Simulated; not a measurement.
**SiPb: response to strain**

Aim: deform SiPb (equal xy, yz and zx engineering shear strains of -1 %) and compute stress, forces and field gradients with LAPW, PAW and all-electron datasets made for the crystal.

Method: DFT PBE, scalar-relativistic.

1 further run of the same task is left out (set aside as unsound or not needed).

### Step 1. The structure to begin with

Symmetry: F-43m, No. 216, cubic system. Conventional cell: a = 6.288 Å, b = 6.288 Å, c = 6.288 Å, α = 90.00°, β = 90.00°, γ = 90.00°. Pb (site symmetry -43m) is surrounded by 4 Si at 2.72 Å. Si (site symmetry -43m) has 4 Pb at 2.72 Å as nearest neighbours.

Structure file:

```
Pb Si
1.0
     0.00000    3.14419    3.14419
     3.14419    0.00000    3.14419
     3.14419    3.14419    0.00000
Pb Si
1 1
Cartesian
  0.0000 0.0000 0.0000
  1.5721 1.5721 1.5721
```

Atoms are numbered in the order of the input: Pb1, Si2.

### Step 2. After the deformation

Space group F-43m before, R3m after.

### Step 3. Full-potential LAPW

input.yaml reads:

```yaml
crystal:
  lattice:
    - [-0.0314418909, 3.1284681415, 3.1284681415]
    - [3.1284681415, -0.0314418909, 3.1284681415]
    - [3.1284681415, 3.1284681415, -0.0314418909]
  atoms:
    - { symbol: Pb, position: [0.0, 0.0, 0.0] }
    - { symbol: Si, position: [0.25, 0.25, 0.25] }
kpoints:
  mp_grid: { grid: [9, 9, 9] }
scf:
  occupations: { method: fermi_dirac, width: 0.03 }
hamiltonian:
  xc: pbe
  pseudopotentials: { kind: all_electron, lapw: { basis_error: 0.0005 } }
output:
  forces: true
  stress: true
  eigenvalues: true
```

Started as:

```
$ dft run input.yaml --threads 1 --pin off --max-ram 2048MiB --backend cpu --events-out ev --progress --plain --runs-dir out
```

Log, shortened:

```text
LAPW: plane waves up to 7.924 Å⁻¹, error target 5.0e-4 eV per atom; small_component_spin mean_spin; Si in spheres of 1.182 Å, 12 of its electrons in bands, Dirac shells []; Pb in spheres of 1.514 Å, 36 of its electrons in bands, Dirac shells []
[...]
Pseudopotentials: kind: all_electron
Pseudopotential: Pb, LAPW, valence charge 36, Koelling and Harmon's equation, gaussian nucleus
Pseudopotential: Si, LAPW, valence charge 12, Koelling and Harmon's equation, gaussian nucleus
Functional definition: PBE
[...]
Crystal: 2 atoms, lattice volume = 62.162 Å³
Basis set: ecut = 239.20273221034813 eV, 531 PW (Γ), exchange–correlation at level 2
Bands: 29, of which v1, the nominal top of the filled ones, is band 24 counted from 1 (23 counted from 0)
Symmetry: 6 space group operations
Space group: R3m (ITA 160), of the structure as read, at distance tolerance 4.0e-5 Å
k-points: 85 of 729 (time reversal used)
[...]
SCF iter   1: F=—  HF=-575958.058568 eV  |F-HF|=—  |Δ(HF+E_count)|=         —  Δρ=2.12e-2  dr2=4.33e-1  ethr=8.99e-4  ⟨swp⟩=2.2  Hψ=15500  notcnv=0
[...]
the basis was enlarged: its passes take 309.2 KiB over the memory plan, 1 of 1 planned eigensolver slots
[...]
SCF iter   8: F=-575957.958986 eV  HF=-575957.958986 eV  |F-HF|=1.54e-8  |Δ(HF+E_count)|=   1.14e-7  Δρ=4.09e-6  dr2=1.22e-8  ethr=3.17e-10  ⟨swp⟩=3.0  Hψ=7241  notcnv=0
[...]
SCF converged after 8 iterations
Free energy (F): -575957.958986 eV
[...]
E sigma→0 (E₀):  -575957.958079 eV
Entropy (-TS):   -0.001813 eV (-0.907 meV/atom)
Fermi energy:    9.224438 eV
[...]
--- Forces (eV/Å), atoms counted from 1 ---
  atom   1  Pb    -0.07362455    -0.07362455    -0.07362455
  atom   2  Si     0.07363491     0.07363491     0.07363491
[...]
--- Stress (GPa, compression-positive) ---
        0.009447       0.483866       0.483866
        0.483866       0.009447       0.483866
        0.483866       0.483866       0.009447
  P = ⅓ Tr σ = 0.0094 GPa (0.094 kbar)
--- Band table (eV; the first three rows and the last of 85) ---
[...]
```

Wall time 13 s (1 thread of AMD EPYC 9R45 (Zen 5), shared host); peak memory 0.47 GiB.

This run gives: pressure 0.01 GPa; no gap; largest force 0.128 eV/Å.

### Step 4. Frozen-core PAW

Edit input.yaml of step 3 so:

```diff
@@ -14,3 +14,3 @@
   xc: pbe
-  pseudopotentials: { kind: all_electron, lapw: { basis_error: 0.0005 } }
+  pseudopotentials: { kind: paw }
 output:
@@ -19 +19,2 @@
   eigenvalues: true
+  efg: { contact_densities: true }
```

Started as:

```
$ dft run input.yaml --threads 1 --pin off --max-ram 2048MiB --backend cpu --events-out ev --progress --plain --runs-dir out
```

Log, shortened:

```text
Pb: output.efg is read without spin–orbit coupling, which moves field gradients at and beside such atoms by some per cent and up to a factor of two; PAW files take it under magnetization.noncollinear and magnetization.spin_orbit
[...]
Pseudopotentials: kind: paw
Pseudopotential: Pb, paw, valence charge 14, recommended cutoff 420 eV (normal)
Pseudopotential: Si, paw, valence charge 4, recommended cutoff 420 eV (normal)
Functional definition: PBE
[...]
Crystal: 2 atoms, lattice volume = 62.162 Å³
Basis set: ecut = 420 eV, 1243 PW (Γ), exchange–correlation on 60×60×60 points (8 copies of the dense FFT grid, shifted against one another)
Bands: 13, of which v1, the nominal top of the filled ones, is band 9 counted from 1 (8 counted from 0)
Symmetry: 6 space group operations
Space group: R3m (ITA 160), of the structure as read, at distance tolerance 4.0e-5 Å
[...]
Fermi energy:    6.527510 eV
[...]
--- Forces (eV/Å), atoms counted from 1 ---
  atom   1  Pb    -0.07371003    -0.07371003    -0.07371003
  atom   2  Si     0.07370924     0.07370924     0.07370924
[...]
--- Stress (GPa, compression-positive) ---
        0.004990       0.484237       0.484237
        0.484237       0.004990       0.484237
        0.484237       0.484237       0.004990
  P = ⅓ Tr σ = 0.0050 GPa (0.050 kbar)
--- PAW observables at the nuclei: V_zz in 10²¹ V/m², potentials from the cell's mean, atoms counted from 1 ---
  atom   1  Pb V_zz =    -3.447803   η = 0.0000   by run symmetry: allowed
            electrostatic potential = -17475.904421 V   contact ρ = 16532084.461833 e/Å³
  atom   2  Si V_zz =    -0.258653   η = 0.0000   by run symmetry: allowed
            electrostatic potential = -1359.494251 V   contact ρ = 12816.944316 e/Å³
--- Band table (eV; the first three rows and the last of 85) ---
  k-point 0: bands = ["-10.2624", "-10.2562", "-10.2562", "-10.1765", "-10.1765", "-4.6256", "5.0966", "6.7473", "6.7473", "6.7561", "8.9049", "8.9049", "9.0915"]
[...]
```

Wall time 3 s (1 thread of AMD EPYC 9R45 (Zen 5), shared host); peak memory 0.48 GiB.

Result: pressure 0.00 GPa; no gap; largest force 0.128 eV/Å; Vzz Pb1 -3.45 (η = 0.00), Si2 -0.26 (η = 0.00) (10²¹ V/m²).

### Step 5. Datasets made for this crystal

Edit input.yaml of step 4 so:

```diff
@@ -14,3 +14,3 @@
   xc: pbe
-  pseudopotentials: { kind: paw }
+  pseudopotentials: { kind: all_electron, datasets: crystal }
 output:
```

Started as:

```
$ dft run input.yaml --threads 1 --pin off --max-ram 2048MiB --backend cpu --events-out ev --progress --plain --runs-dir out
```

Log, shortened:

```text
[...]
band count auto-derived: 14 (N_el = 18.0; filled up to band 9; 13 by the electrons, moments and atoms)
Pb: output.efg is read without spin–orbit coupling, which moves field gradients at and beside such atoms by some per cent and up to a factor of two; PAW files take it under magnetization.noncollinear and magnetization.spin_orbit
[...]
Pseudopotentials: kind: all_electron
Pseudopotential: Pb, paw, valence charge 14, recommended cutoff 240 eV (normal), Koelling and Harmon's equation, gaussian nucleus
Pseudopotential: Si, paw, valence charge 4, recommended cutoff 240 eV (normal), Koelling and Harmon's equation, gaussian nucleus
Functional definition: PBE
[...]
Crystal: 2 atoms, lattice volume = 62.162 Å³
Basis set: ecut = 240 eV, 531 PW (Γ), exchange–correlation on 48×48×48 points (8 copies of the dense FFT grid, shifted against one another)
[...]
--- Forces (eV/Å), atoms counted from 1 ---
  atom   1  Pb    -0.07369180    -0.07369180    -0.07369180
  atom   2  Si     0.07367427     0.07367427     0.07367427
[...]
--- Stress (GPa, compression-positive) ---
        0.009178       0.483972       0.483972
        0.483972       0.009178       0.483972
        0.483972       0.483972       0.009178
  P = ⅓ Tr σ = 0.0092 GPa (0.092 kbar)
--- PAW observables at the nuclei: V_zz in 10²¹ V/m², potentials from the cell's mean, atoms counted from 1 ---
  atom   1  Pb V_zz =    -3.433589   η = 0.0000   by run symmetry: allowed
            electrostatic potential = -17475.864834 V   contact ρ = 16520924.071175 e/Å³
  atom   2  Si V_zz =    -0.256979   η = 0.0000   by run symmetry: allowed
            electrostatic potential = -1359.359076 V   contact ρ = 12825.932436 e/Å³
--- Band table (eV; the first three rows and the last of 85) ---
  k-point 0: bands = ["-7.5654", "-7.5591", "-7.5591", "-7.4791", "-7.4791", "-1.9288", "7.7924", "9.4442", "9.4442", "9.4529", "11.6030", "11.6030"]
[...]
```

It took 4.7 s on 1 thread of AMD EPYC 9R45 (Zen 5), shared host; peak memory 0.51 GiB.

In short: pressure 0.01 GPa; no gap; largest force 0.128 eV/Å; Vzz Pb1 -3.43 (η = 0.00), Si2 -0.26 (η = 0.00) (10²¹ V/m²).

### Step 6. Stress and forces compared

Stress (GPa, compression positive):

```csv
method,xx,yy,zz,yz,xz,xy
LAPW,0.01,0.01,0.01,0.48,0.48,0.48
PAW,0.00,0.00,0.00,0.48,0.48,0.48
crystal datasets,0.01,0.01,0.01,0.48,0.48,0.48
```

Forces (eV/Å):

```
atom  LAPW x  LAPW y  LAPW z   PAW x   PAW y   PAW z  crystal datasets x  crystal datasets y  crystal datasets z
 Pb1  -0.074  -0.074  -0.074  -0.074  -0.074  -0.074              -0.074              -0.074              -0.074
 Si2   0.074   0.074   0.074   0.074   0.074   0.074               0.074               0.074               0.074
```

| method | pressure (GPa) | largest force (eV/Å) | Vzz Pb1 (10²¹ V/m²) | Vzz Si2 (10²¹ V/m²) | SCF cycles, all passes | time |
| --- | --- | --- | --- | --- | --- | --- |
| LAPW | 0.01 | 0.128 | – | – | 8 | 13 s |
| PAW | 0.00 | 0.128 | -3.45 | -0.26 | 7 | 3 s |
| crystal datasets | 0.01 | 0.128 | -3.43 | -0.26 | 9 | 4.7 s |

### Step 7. Summary of results

| quantity | value |
| --- | --- |
| pressure | LAPW 0.01, PAW 0.00, crystal datasets 0.01 GPa |
| largest shear or deviatoric stress (LAPW) | 0.48 GPa |

What this shows: The largest part of the stress beyond the pressure is 0.48 GPa in size; the atoms are carried along and not relaxed. No run of the undeformed cell stands beside it, so the pressure holds what the given cell had before the change. PAW: stress within 0.01 GPa of LAPW, forces within 1 meV/Å. Crystal datasets: stress within 0.01 GPa of LAPW, forces within 1 meV/Å. Spin-orbit coupling is left out, though the cell holds Pb; in elements this heavy it can shift bands and gaps by tenths of an eV.
